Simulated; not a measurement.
TaS, 2 atoms in the cell. The structure is cubic, space group Pm-3m (No. 221). Conventional cell: a = 3.087 Å, b = 3.087 Å, c = 3.087 Å, α = 90.00°, β = 90.00°, γ = 90.00°. Ta (site symmetry m-3m) is surrounded by 8 S at 2.67 Å. S (site symmetry m-3m) is surrounded by 8 Ta at 2.67 Å. The cell was built by a generator and needn't be a form met in nature.

- Program: an electronic-structure code
- Task: density of states
- Functional: PBE
- Potentials or basis: all-electron PAW datasets made for the crystal
- Cutoff: 420 eV (chosen from the basis error)
- k mesh: 9 × 9 × 9
- Occupations: fermi-dirac, width 0.05 eV
- Spin: no spin polarisation

Potentials or basis: all-electron PAW datasets made for the crystal.

The run is started by

```bash
$ dft run input.yaml --threads 1 --pin off --max-ram 3072MiB --backend cpu --events-out ev --progress --plain --runs-dir out
```

Hardware: 1 thread of AMD EPYC (Zen 3), on a shared host.

How long does it take, and how much memory?

Run time: 25 s on 1 thread of AMD EPYC (Zen 3), on a shared host, peak memory 0.55 GiB. Counts: scf iterations 10, plane waves 587, k points 35, bands 22.
